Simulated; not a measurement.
**Os2W: what a guessed cell relaxes into**

Where does this trial cell of Os2W go when cell and atoms are let free?

Method: DFT PBE, scalar-relativistic, plane waves, PAW.

## Step 1: The starting structure

It takes space group Fm-3m (No. 225, cubic). The conventional cell has a = 5.360 Å, b = 5.360 Å, c = 5.360 Å, α = 90.00°, β = 90.00°, γ = 90.00°. Around Os (site symmetry -43m) lie 4 W at 2.32 Å. Around W (site symmetry m-3m) lie 8 Os at 2.32 Å.

Coordinates:

```xyz
3
Lattice="0.0000 2.6800 2.6800 2.6800 0.0000 2.6800 2.6800 2.6800 0.0000" Properties=species:S:1:pos:R:3 pbc="T T T"
Os    1.3400    1.3400    1.3400
Os    4.0200    4.0200    4.0200
W     0.0000    0.0000    0.0000
```

Recipe of the guess: species swapped into a database cell of K2O (Fm-3m, No. 225), with Os on the K sites and W on the O sites. The dimensions are guesses.

## Step 2: The guess as it stands, on a coarse mesh

Contents of input.yaml:

```yaml
crystal:
  lattice:
    - [0.0, 2.67997001, 2.67997001]
    - [2.67997001, 0.0, 2.67997001]
    - [2.67997001, 2.67997001, 0.0]
  atoms:
    - { symbol: Os, position: [0.25, 0.25, 0.25] }
    - { symbol: Os, position: [0.75, 0.75, 0.75] }
    - { symbol: W, position: [0.0, 0.0, 0.0] }
basis:
  ecutwfc: 420
kpoints:
  mp_grid: { grid: [6, 6, 6] }
hamiltonian:
  xc: pbe
scf:
  occupations: { method: gaussian, width: 0.1 }
  lower_state_search: "off"
output:
  forces: true
  stress: true
  eigenvalues: true
```

Started as:

```console
$ dft run input.yaml --threads 1 --pin off --max-ram 2048MiB --backend cpu --events-out ev --progress --plain --runs-dir out
```

Log, shortened:

```text
[...]
SCF converged after 6 iterations
Free energy (F): -33146.148097 eV
[...]
E sigma→0 (E₀):  -33146.137799 eV
Entropy (-TS):   -0.020596 eV (-6.865 meV/atom)
Fermi energy:    28.273959 eV
[...]
--- Forces (eV/Å), atoms counted from 1 ---
  atom   1  Os     0.00000000     0.00000000    -0.00000000
  atom   2  Os     0.00000000    -0.00000000    -0.00000000
  atom   3  W     -0.00000000     0.00000000    -0.00000000
[...]
--- Stress (GPa, compression-positive) ---
      169.659304       0.000000      -0.000000
        0.000000     169.659304       0.000000
        0.000000      -0.000000     169.659304
  P = ⅓ Tr σ = 169.6593 GPa (1696.593 kbar)
--- Band table (eV; the first three rows and the last of 16) ---
[...]
```

Wall time 1 s (1 thread of Arm Neoverse V2, shared host); peak memory 0.29 GiB.

From the probe: pressure 169.7 GPa, largest force 0.00 eV/Å, gap on this mesh none (metal). A guess like this is first relaxed loosely on the coarse mesh.

## Step 3: Rough relaxation on the coarse mesh

input.yaml: that of step 2 with these lines changed.

```diff
@@ -22 +22,6 @@
   eigenvalues: true
+relax:
+  adjacent_minimum: "off"
+  f_tol: 0.04
+  max_steps: 70
+  cell: { stress_tol: 0.4 }
```

Started as:

```console
$ dft run input.yaml --threads 1 --pin off --max-ram 2048MiB --backend cpu --events-out ev --progress --plain --runs-dir out
```

Log:

```text
Warning: RAYON_NUM_THREADS=1 ignored (pool sized by the plan → 1); use --threads N
Engine: dft, aarch64-unknown-linux-gnu
Pseudopotentials: kind: paw
Pseudopotential: Os, paw, valence charge 16, recommended cutoff 420 eV (normal), Os.paw
Pseudopotential: W, paw, valence charge 14, recommended cutoff 420 eV (normal), W.paw
Functional definition: PBE
  parameter kappa = 0.804
  parameter beta = 0.06672455060314922
  exchange = pbe_x(kappa = kappa, mu = beta*pi^2/3)
  correlation = pbe_c(beta = beta)
Crystal: 3 atoms, lattice volume = 38.496 Å³
Basis set: ecut = 420 eV, 749 PW (Γ), exchange–correlation on 54×54×54 points (8 copies of the dense FFT grid, shifted against one another)
Bands: 28, of which v1, the nominal top of the filled ones, is band 23 counted from 1 (22 counted from 0)
Symmetry: 48 space group operations
Space group: Fm-3m (ITA 225), of the structure as read, at distance tolerance 3.4e-5 Å
k-points: 16 of 216
Non-local potential: Os, projectors of the file, l = 0: 3, l = 1: 2, l = 2: 2, l = 3: 1
Non-local potential: W, projectors of the file, l = 0: 3, l = 1: 2, l = 2: 2, l = 3: 1
PAW form: soft (Blöchl's): semilocal exchange-correlation on the pseudo side does not see the compensation charge
PAW one-centre angular grid: Os, 590 points (default); XC on 64 Gauss nodes
PAW one-centre angular grid: W, 590 points (default); XC on 64 Gauss nodes
Initial density: superposition of atomic densities (neutral atoms: chi_scale 0, normalization atom), corrected by the library's trained network
Initial wavefunctions: pseudopotential atomic-orbital guess
Functional: x = pbe(κ = 0.804, μ = 0.2195149727645171), c = pbe(β = 0.06672455060314922)
SCF iter   1: F=—  HF=-33146.167134 eV  |F-HF|=—  |Δ(HF+E_count)|=         —  Δρ=1.60e-2  dr2=1.02e-1  ethr=1.77e-3  ⟨swp⟩=5.7  Hψ=1841  notcnv=0
preconditioner: auto → Kerker (q_TF=auto, 2.810 Å⁻¹)  [metal: Δε(μ)=0.052 eV  Ē_g=7.426 eV  σ=0.100 eV  W_gap=0.29  n_scr=14 (ndim 8)  ℏωp=28.1 eV  f_vac=0.002  D(μ)=3.32/eV (n_scr^D=50)]
SCF iter   2: F=—  HF=-33146.153968 eV  |F-HF|=—  |Δ(HF+E_count)|=   1.32e-2  Δρ=9.44e-3  dr2=3.43e-2  ethr=2.23e-4  ⟨swp⟩=1.1  Hψ=578  notcnv=0
SCF iter   3: F=—  HF=-33146.148079 eV  |F-HF|=—  |Δ(HF+E_count)|=   5.89e-3  Δρ=8.36e-4  dr2=1.59e-4  ethr=7.45e-5  ⟨swp⟩=2.0  Hψ=556  notcnv=0
SCF iter   4: F=—  HF=-33146.148091 eV  |F-HF|=—  |Δ(HF+E_count)|=   1.18e-5  Δρ=1.45e-4  dr2=3.67e-6  ethr=3.45e-7  ⟨swp⟩=2.2  Hψ=741  notcnv=0
SCF iter   5: F=—  HF=-33146.148097 eV  |F-HF|=—  |Δ(HF+E_count)|=   6.08e-6  Δρ=3.15e-5  dr2=1.87e-7  ethr=7.97e-9  ⟨swp⟩=2.1  Hψ=621  notcnv=0  defer=2
SCF iter   6: F=-33146.148097 eV  HF=-33146.148097 eV  |F-HF|=1.25e-8  |Δ(HF+E_count)|=   3.52e-7  Δρ=6.49e-6  dr2=1.57e-8  ethr=2.17e-10  ⟨swp⟩=8.2  Hψ=1929  notcnv=0
SCF 1 converged in 6 iterations: F = -33146.148097 eV  dr2 = 1.57e-8
relax step   1: F+E_penalty+E_count = -33146.14809712 eV  Δ(F+E_penalty+E_count) = +0.000e0 eV  max|allowed force component| = 2.159e-17 eV/Å  Δτ_max = 0.0000 Å  P = +169.659 GPa  Ω = 38.496 Å³  (6 SCF iters, dr2 threshold 1.00e-7 eV, accepted)
Crystal: 3 atoms, lattice volume = 44.405 Å³
Basis set: ecut = 420 eV, 893 PW (Γ), exchange–correlation on 54×54×54 points (8 copies of the dense FFT grid, shifted against one another)
Initial density: handed on by an earlier stage of this run
Initial wavefunctions: those handed on with the density
iter 1 solved again at ethr=1.82e-4 eV; its pass at ethr=3.10e-3 eV (dr2=8.38e-2 eV) is discarded
SCF iter   1: F=—  HF=-33150.372001 eV  |F-HF|=—  |Δ(HF+E_count)|=         —  Δρ=1.07e-2  dr2=8.30e-2  ethr=1.82e-4  ⟨swp⟩=1.2  Hψ=2356  notcnv=0
preconditioner: auto → LDOS  [metal: Δε(μ)=0.030 eV  Ē_g=6.364 eV  σ=0.100 eV  W_gap=0.17  n_scr=14 (ndim 8)  ℏωp=26.1 eV  f_vac=0.012  D(μ)=4.19/eV (n_scr^D=58)  β→1.0]
SCF iter   2: F=—  HF=-33150.353760 eV  |F-HF|=—  |Δ(HF+E_count)|=   1.82e-2  Δρ=4.16e-3  dr2=6.14e-3  ethr=1.80e-4  ⟨swp⟩=2.2  Hψ=855  notcnv=0
preconditioner: auto → Kerker (q_TF=auto, 2.744 Å⁻¹)  [metal: Δε(μ)=0.041 eV  Ē_g=6.318 eV  σ=0.100 eV  W_gap=0.23  n_scr=14 (ndim 8)  ℏωp=26.1 eV  f_vac=0.006  D(μ)=4.40/eV (n_scr^D=58)  β→0.5]
SCF iter   3: F=—  HF=-33150.353620 eV  |F-HF|=—  |Δ(HF+E_count)|=   1.40e-4  Δρ=1.88e-3  dr2=2.12e-3  ethr=1.34e-5  ⟨swp⟩=2.8  Hψ=795  notcnv=0
SCF iter   4: F=—  HF=-33150.353721 eV  |F-HF|=—  |Δ(HF+E_count)|=   1.02e-4  Δρ=6.13e-4  dr2=2.23e-4  ethr=4.61e-6  ⟨swp⟩=2.1  Hψ=585  notcnv=0
SCF iter   5: F=—  HF=-33150.353777 eV  |F-HF|=—  |Δ(HF+E_count)|=   5.60e-5  Δρ=1.21e-4  dr2=6.71e-6  ethr=4.85e-7  ⟨swp⟩=2.1  Hψ=584  notcnv=0
SCF iter   6: F=-33150.353785 eV  HF=-33150.353785 eV  |F-HF|=2.93e-7  |Δ(HF+E_count)|=   7.66e-6  Δρ=1.99e-5  dr2=1.27e-7  ethr=6.52e-10  ⟨swp⟩=4.3  Hψ=1898  notcnv=0
SCF 2 converged in 6 iterations: F = -33150.353785 eV  dr2 = 1.27e-7
relax step   2: F+E_penalty+E_count = -33150.35378535 eV  Δ(F+E_penalty+E_count) = -4.206e0 eV  max|allowed force component| = 1.145e-16 eV/Å  Δτ_max = 0.0000 Å  P = +69.242 GPa  Ω = 44.405 Å³  energy of the carried Pulay correction = -4.530e-3 eV  (6 SCF iters, dr2 threshold 3.00e-7 eV, accepted)
Crystal: 3 atoms, lattice volume = 49.643 Å³
Basis set: ecut = 420 eV, 941 PW (Γ), exchange–correlation on 54×54×54 points (8 copies of the dense FFT grid, shifted against one another)
iter 1 solved again at ethr=8.75e-5 eV; its pass at ethr=3.10e-3 eV (dr2=4.02e-2 eV) is discarded
SCF iter   1: F=—  HF=-33151.739538 eV  |F-HF|=—  |Δ(HF+E_count)|=         —  Δρ=6.99e-3  dr2=3.98e-2  ethr=8.75e-5  ⟨swp⟩=1.9  Hψ=2179  notcnv=0
preconditioner: auto → LDOS  [metal: Δε(μ)=0.015 eV  Ē_g=5.633 eV  σ=0.100 eV  W_gap=0.09  n_scr=14 (ndim 8)  ℏωp=24.7 eV  f_vac=0.012  D(μ)=6.25/eV (n_scr^D=88)  β→1.0]
SCF iter   2: F=—  HF=-33151.733449 eV  |F-HF|=—  |Δ(HF+E_count)|=   6.09e-3  Δρ=2.21e-3  dr2=2.29e-3  ethr=8.65e-5  ⟨swp⟩=2.0  Hψ=627  notcnv=0
preconditioner: auto → Kerker (q_TF=auto, 2.694 Å⁻¹)  [metal: Δε(μ)=0.028 eV  Ē_g=5.604 eV  σ=0.100 eV  W_gap=0.16  n_scr=14 (ndim 8)  ℏωp=24.7 eV  f_vac=0.008  D(μ)=6.26/eV (n_scr^D=88)  β→0.5]
SCF iter   3: F=—  HF=-33151.733478 eV  |F-HF|=—  |Δ(HF+E_count)|=   2.92e-5  Δρ=1.10e-3  dr2=9.29e-4  ethr=4.98e-6  ⟨swp⟩=2.4  Hψ=648  notcnv=0
SCF iter   4: F=—  HF=-33151.733508 eV  |F-HF|=—  |Δ(HF+E_count)|=   3.00e-5  Δρ=2.74e-4  dr2=3.29e-5  ethr=2.02e-6  ⟨swp⟩=2.1  Hψ=594  notcnv=0
SCF iter   5: F=—  HF=-33151.733537 eV  |F-HF|=—  |Δ(HF+E_count)|=   2.91e-5  Δρ=6.18e-5  dr2=1.45e-6  ethr=7.15e-8  ⟨swp⟩=2.0  Hψ=595  notcnv=0
SCF iter   6: F=-33151.733540 eV  HF=-33151.733540 eV  |F-HF|=1.31e-7  |Δ(HF+E_count)|=   2.84e-6  Δρ=1.15e-5  dr2=3.84e-8  ethr=6.52e-10  ⟨swp⟩=6.1  Hψ=1750  notcnv=0
SCF 3 converged in 6 iterations: F = -33151.733540 eV  dr2 = 3.84e-8
relax step   3: F+E_penalty+E_count = -33151.73354007 eV  Δ(F+E_penalty+E_count) = -1.380e0 eV  max|allowed force component| = 1.511e-16 eV/Å  Δτ_max = 0.0000 Å  P = +19.717 GPa  Ω = 49.643 Å³  energy of the carried Pulay correction = -8.041e-3 eV  (6 SCF iters, dr2 threshold 3.00e-7 eV, accepted)
[... 12 lines left out ...]
relax step   4: F+E_penalty+E_count = -33151.90874736 eV  Δ(F+E_penalty+E_count) = -1.752e-1 eV  max|allowed force component| = 9.946e-17 eV/Å  Δτ_max = 0.0000 Å  P = +4.079 GPa  Ω = 52.085 Å³  energy of the carried Pulay correction = -9.543e-3 eV  (6 SCF iters, dr2 threshold 3.00e-7 eV, accepted)
[... 12 lines left out ...]
relax step   5: F+E_penalty+E_count = -33151.91762649 eV  Δ(F+E_penalty+E_count) = -8.879e-3 eV  max|allowed force component| = 9.483e-17 eV/Å  Δτ_max = 0.0000 Å  P = -0.067 GPa  Ω = 52.839 Å³  energy of the carried Pulay correction = -9.990e-3 eV  (6 SCF iters, dr2 threshold 3.00e-7 eV, accepted)
[... 12 lines left out ...]
relax step   6: F+E_penalty+E_count = -33151.95419445 eV  Δ(F+E_penalty+E_count) = -3.657e-2 eV  max|allowed force component| = 9.406e-17 eV/Å  Δτ_max = 0.0000 Å  P = +1.329 GPa  Ω = 52.839 Å³  stress off target by 1.33e0 GPa  SCF on the basis re-selected at this cell (its energy is not comparable with the rows above)  (6 SCF iters)
[... 13 lines left out ...]
relax step   7: F+E_penalty+E_count = -33151.95519256 eV  Δ(F+E_penalty+E_count) = -9.981e-4 eV  max|allowed force component| = 1.025e-16 eV/Å  Δτ_max = 0.0000 Å  P = +0.094 GPa  Ω = 53.090 Å³  energy of the carried Pulay correction = -1.117e-4 eV  (6 SCF iters, dr2 threshold 3.00e-7 eV, accepted)
iter 1 solved again at ethr=1.53e-7 eV; its pass at ethr=3.10e-3 eV (dr2=7.05e-5 eV) is discarded
SCF iter   1: F=—  HF=-33151.955302 eV  |F-HF|=—  |Δ(HF+E_count)|=         —  Δρ=1.31e-5  dr2=1.45e-8  ethr=1.53e-7  ⟨swp⟩=4.2  Hψ=2926  notcnv=0
eigensolver tolerance schedule: the retry pair's looser diagonalisation over-reported the residual by 4843.33 of it (diagonalisation noise at 0.31 of the residual, at the tolerance the schedule requests for it); recorded, not acted on — ethr = c·dr2/N_el stays at c = 1.0e-1
preconditioner: auto → Kerker (q_TF=auto, 2.664 Å⁻¹)  [metal: Δε(μ)=0.033 eV  Ē_g=5.158 eV  σ=0.100 eV  W_gap=0.18  n_scr=14 (ndim 8)  ℏωp=23.9 eV  f_vac=0.009  D(μ)=7.40/eV (n_scr^D=112)]
SCF iter   2: F=—  HF=-33151.955298 eV  |F-HF|=—  |Δ(HF+E_count)|=   3.94e-6  Δρ=7.08e-6  dr2=3.92e-9  ethr=3.16e-11  ⟨swp⟩=3.1  Hψ=945  notcnv=0
iter 3 did not close the SCF: its close was put off for the readings that it lacked (scf_convergence_deferred on its scf_iter line)
SCF iter   3: F=-33151.955298 eV  HF=-33151.955298 eV  |F-HF|=7.28e-12  |Δ(HF+E_count)|=  7.35e-10  Δρ=4.55e-7  dr2=5.36e-11  ethr=8.53e-12  ⟨swp⟩=2.4  Hψ=772  notcnv=0
iter 4 did not close the SCF: its close was put off for the readings that it lacked (scf_convergence_deferred on its scf_iter line)
SCF iter   4: F=-33151.955298 eV  HF=-33151.955298 eV  |F-HF|=2.91e-11  |Δ(HF+E_count)|=  1.46e-11  Δρ=1.55e-7  dr2=1.03e-11  ethr=1.00e-12  ⟨swp⟩=1.0  Hψ=448  notcnv=0
iter 5 did not close the SCF: its close was put off for the readings that it lacked (scf_convergence_deferred on its scf_iter line)
SCF iter   5: F=-33151.955298 eV  HF=-33151.955298 eV  |F-HF|=7.28e-12  |Δ(HF+E_count)|=  1.46e-11  Δρ=3.11e-8  dr2=7.08e-13  ethr=1.00e-12  ⟨swp⟩=1.0  Hψ=448  notcnv=0
iter 6 did not close the SCF: its close was put off for the readings that it lacked (scf_convergence_deferred on its scf_iter line)
SCF iter   6: F=-33151.955298 eV  HF=-33151.955298 eV  |F-HF|=0.00e0  |Δ(HF+E_count)|=    0.00e0  Δρ=1.25e-8  dr2=1.36e-13  ethr=1.00e-12  ⟨swp⟩=1.0  Hψ=448  notcnv=0
SCF iter   7: F=-33151.955298 eV  HF=-33151.955298 eV  |F-HF|=0.00e0  |Δ(HF+E_count)|=    0.00e0  Δρ=4.85e-9  dr2=9.19e-15  ethr=1.00e-12  ⟨swp⟩=1.1  Hψ=964  notcnv=0
SCF 8 converged in 7 iterations: F = -33151.955298 eV  dr2 = 9.19e-15
relax step   8: F+E_penalty+E_count = -33151.95529771 eV  Δ(F+E_penalty+E_count) = -1.051e-4 eV  max|allowed force component| = 1.041e-16 eV/Å  Δτ_max = 0.0000 Å  P = +0.090 GPa  Ω = 53.090 Å³  stress off target by 8.99e-2 GPa  SCF on the basis re-selected at this cell (its energy is not comparable with the rows above)  (7 SCF iters)
basis re-selected at this cell: Δ(F+E_penalty+E_count) = -1.051e-4 eV, ΔP = -0.004 GPa vs the last step (what re-selecting the basis moved, of the pressure what is left beyond the Pulay correction that the steps carried, after the strain that the cell walked since its last selection, with what the two solves' SCF thresholds leave and, on support functions, any second-order correction that the steps lacked; it is no measure of the basis error at this ecutwfc). This SCF's stress stands 8.99e-2 GPa from its target on what of the cell is left free (relax.cell.stress_tol is 4.00e-1 GPa) and its largest allowed force component is 1.04e-16 eV/Å (relax.f_tol is 4.00e-2 eV/Å): within both
SCF converged after 7 iterations
Free energy (F): -33151.955298 eV
Harris-Foulkes:  -33151.955298 eV  (|F-HF|=0.00e0)
Internal energy: -33151.918320 eV  (E = F + TS)
E sigma→0 (E₀):  -33151.936809 eV
Entropy (-TS):   -0.036977 eV (-12.326 meV/atom)
Fermi energy:    19.143553 eV
--- Per-component energies (eV) ---
  E_band       = -442.879807
  E_kinetic    = 1571.561012
  E_local      = -3094.007902  (includes V_loc(G=0)·N_el)
  E_nonlocal   = -2.518042
  E_hartree    = 1214.569877
  E_xc         = -797.744359
  E_vxc        = -803.272176  (∫ρ·V_xc dr)
  E_paw        = -26585.993525  (= ΣΔE_a)
  E_vpaw       = -543.782236  (= ΣTr[D̂ρ^β])
  E_aug_tail   = -0.000220  (compensation charges beyond the density's cutoff)
  E_ewald      = -5457.785160
  E_smearing   = -0.036977  (= −TS)
  E_closure    = 0.000000  (closes the sum)
  Σ components = -33151.955298   (vs F -33151.955298, Δ=0.00e0)
--- Forces (eV/Å), atoms counted from 1 ---
  atom   1  Os    -0.00000000    -0.00000000    -0.00000000
  atom   2  Os     0.00000000     0.00000000     0.00000000
  atom   3  W     -0.00000000     0.00000000     0.00000000
  max |Σ_I F_I| component: 6.94e-18 eV/Å
--- Stress (GPa, compression-positive) ---
        0.089862       0.000000       0.000000
        0.000000       0.089862       0.000000
        0.000000       0.000000       0.089862
  P = ⅓ Tr σ = 0.0899 GPa (0.899 kbar)
--- Band table (eV; the first three rows and the last of 16) ---
  k-point 0: bands = ["-66.4576", "-66.4306", "-54.6352", "-25.9854", "-25.9854", "-25.9854", "-25.8274", "-25.8274", "-25.8274", "-18.9118", "-18.9118", "-18.9118", "10.6642", "14.0554", "14.0554", "15.9789", "15.9789", "15.9789", "16.8499", "16.8499", "16.8499", "20.9528", "20.9528", "20.9528", "21.2854", "21.2854", "22.2739", "22.2739"]
  k-point 1: bands = ["-66.4558", "-66.4324", "-54.6356", "-25.9820", "-25.9764", "-25.9764", "-25.8390", "-25.8390", "-25.8305", "-18.9143", "-18.9079", "-18.9079", "11.1509", "14.3042", "14.3042", "15.5086", "15.9575", "15.9575", "16.9030", "16.9030", "17.2088", "19.8192", "20.0027", "20.0027", "21.8182", "21.8182", "22.1759", "22.1759"]
  k-point 2: bands = ["-66.4507", "-66.4372", "-54.6365", "-25.9578", "-25.9512", "-25.9512", "-25.8693", "-25.8693", "-25.8549", "-18.9182", "-18.9001", "-18.9001", "12.4243", "14.9863", "14.9863", "15.2638", "15.8215", "15.8215", "16.4945", "17.1033", "17.1033", "18.6482", "18.7033", "18.7033", "21.6335", "21.6335", "22.4784", "22.4784"]
  k-point 15: bands = ["-66.4460", "-66.4416", "-54.6375", "-26.0479", "-26.0128", "-25.9785", "-25.8555", "-25.7881", "-25.7770", "-18.9310", "-18.8959", "-18.8791", "13.8757", "14.1857", "14.2616", "15.3292", "16.0254", "16.0838", "16.7650", "17.7338", "17.8597", "18.3574", "19.1579", "19.7235", "21.1497", "21.8169", "21.8278", "22.8108"]
--- Relaxed structure (6 steps of the walk, 6 accepted, 2 SCFs on fresh bases) ---
  F+E_penalty+E_count = -33151.95529771 eV   max|allowed force component| = 1.041e-16 eV/Å   (the final SCF, on the basis selected at the relaxed cell)
  cell:  # Å, volume = 53.0896 Å³
    - [2.8757005903144338e-33, 2.983044487459793, 2.983044487459793]
    - [2.983044487459793, -3.4712221898999795e-34, 2.983044487459793]
    - [2.983044487459793, 2.983044487459793, 2.716470215037461e-33]
  atoms:
    - { symbol: Os, position: [0.25, 0.25, 0.25] }
    - { symbol: Os, position: [0.75, 0.75, 0.75] }
    - { symbol: W, position: [-1.6981502283490847e-33, 1.5704546336323146e-33, 5.350411108629202e-34] }
```

Wall time 8.8 s (1 thread of Arm Neoverse V2, shared host); peak memory 0.32 GiB.

Relaxation path:

```csv
step,E - E(step 1) (eV/cell),largest force component (eV/Å),pressure (GPa),volume (Å³)
1,0.0000,0.0000,169.66,38.50
2,-4.2057,0.0000,69.24,44.41
3,-5.5854,0.0000,19.72,49.64
4,-5.7607,0.0000,4.08,52.09
5,-5.7695,0.0000,-0.07,52.84
6,-5.8061,0.0000,1.33,52.84
7,-5.8071,0.0000,0.09,53.09
8,-5.8072,0.0000,0.09,53.09
```

Step 1 is the start. Steps 6, 8 each repeat the geometry before them on a plane-wave basis chosen anew, so the energy can jump there without any move.

Lengths and angles in the start's conventional setting:

|  | before | after | change |
| --- | --- | --- | --- |
| a (Å) | 5.360 | 5.966 | +11.3 % |
| b (Å) | 5.360 | 5.966 | +11.3 % |
| c (Å) | 5.360 | 5.966 | +11.3 % |
| volume (Å³/atom) | 12.83 | 17.70 | +37.9 % |
| shortest distance (Å) | 2.321 | 2.583 | +11.3 % |
| space group (0.01 Å) | Fm-3m | Fm-3m | same |

Forces and stress were held to the start's 48 operations: a distortion of lower symmetry was not tested.

(Continued in part 2 of 2.)
